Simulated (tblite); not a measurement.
# C2H10BN2Si2: the cost of one run

The runs use tblite 0.8.0 and PySCF 2.14.0, with density-fitted response routines of our own; the level of theory stands in each step. All values are computed, except where a source is named. Atoms are numbered from 0 throughout.

## 1. The molecule as given

17 atoms, charge 0, multiplicity 2; geometry from: force field or distance geometry start.

Bonds of the start (Å): C0–B1 1.61, B1–C2 1.60, B1–N3 1.53, N3–Si4 1.80, Si4–N5 1.80, N5–Si6 1.80, Si6–N3 1.79, C0–H7 1.10, C0–H8 1.11, C2–H9 1.10, C2–H10 1.11, C2–H11 1.10, Si4–H12 1.47, Si4–H13 1.47, N5–H14 1.04, Si6–H15 1.47, Si6–H16 1.46.

## 2. Geometry optimisation with GFN2-xTB

What the job is given:

```
{"job": {"kind": "relax", "xc": "GFN2-xTB", "basis": "xTB"}, "charge": 0, "multiplicity": 2}
C      0.614200    -1.347100     0.970100
B      0.894000     0.010200     0.152900
C      2.403400     0.534800     0.104900
N     -0.200100     0.813200    -0.562900
Si    -1.620500     1.045300     0.522800
N     -2.646700    -0.053800    -0.464300
Si    -1.233000    -0.269300    -1.551500
H      1.186500    -2.176300     0.527800
H      0.903000    -1.218700     2.034500
H      3.036400    -0.227000    -0.372700
H      2.435400     1.474500    -0.491600
H      2.755000     0.734900     1.131900
H     -1.423900     0.536900     1.891300
H     -2.105100     2.430000     0.430300
H     -2.737900    -0.928700     0.088500
H     -0.776600    -1.669600    -1.556500
H     -1.491000     0.322700    -2.865300
```

On the command line:

```sh
> OMP_NUM_THREADS=1 python probes_run.py task.json out
```

This one command runs all jobs of the session in turn.

Q: Estimate the wall time of this first job on 1 thread of Arm Neoverse V1, shared host.

About 1.4 s.
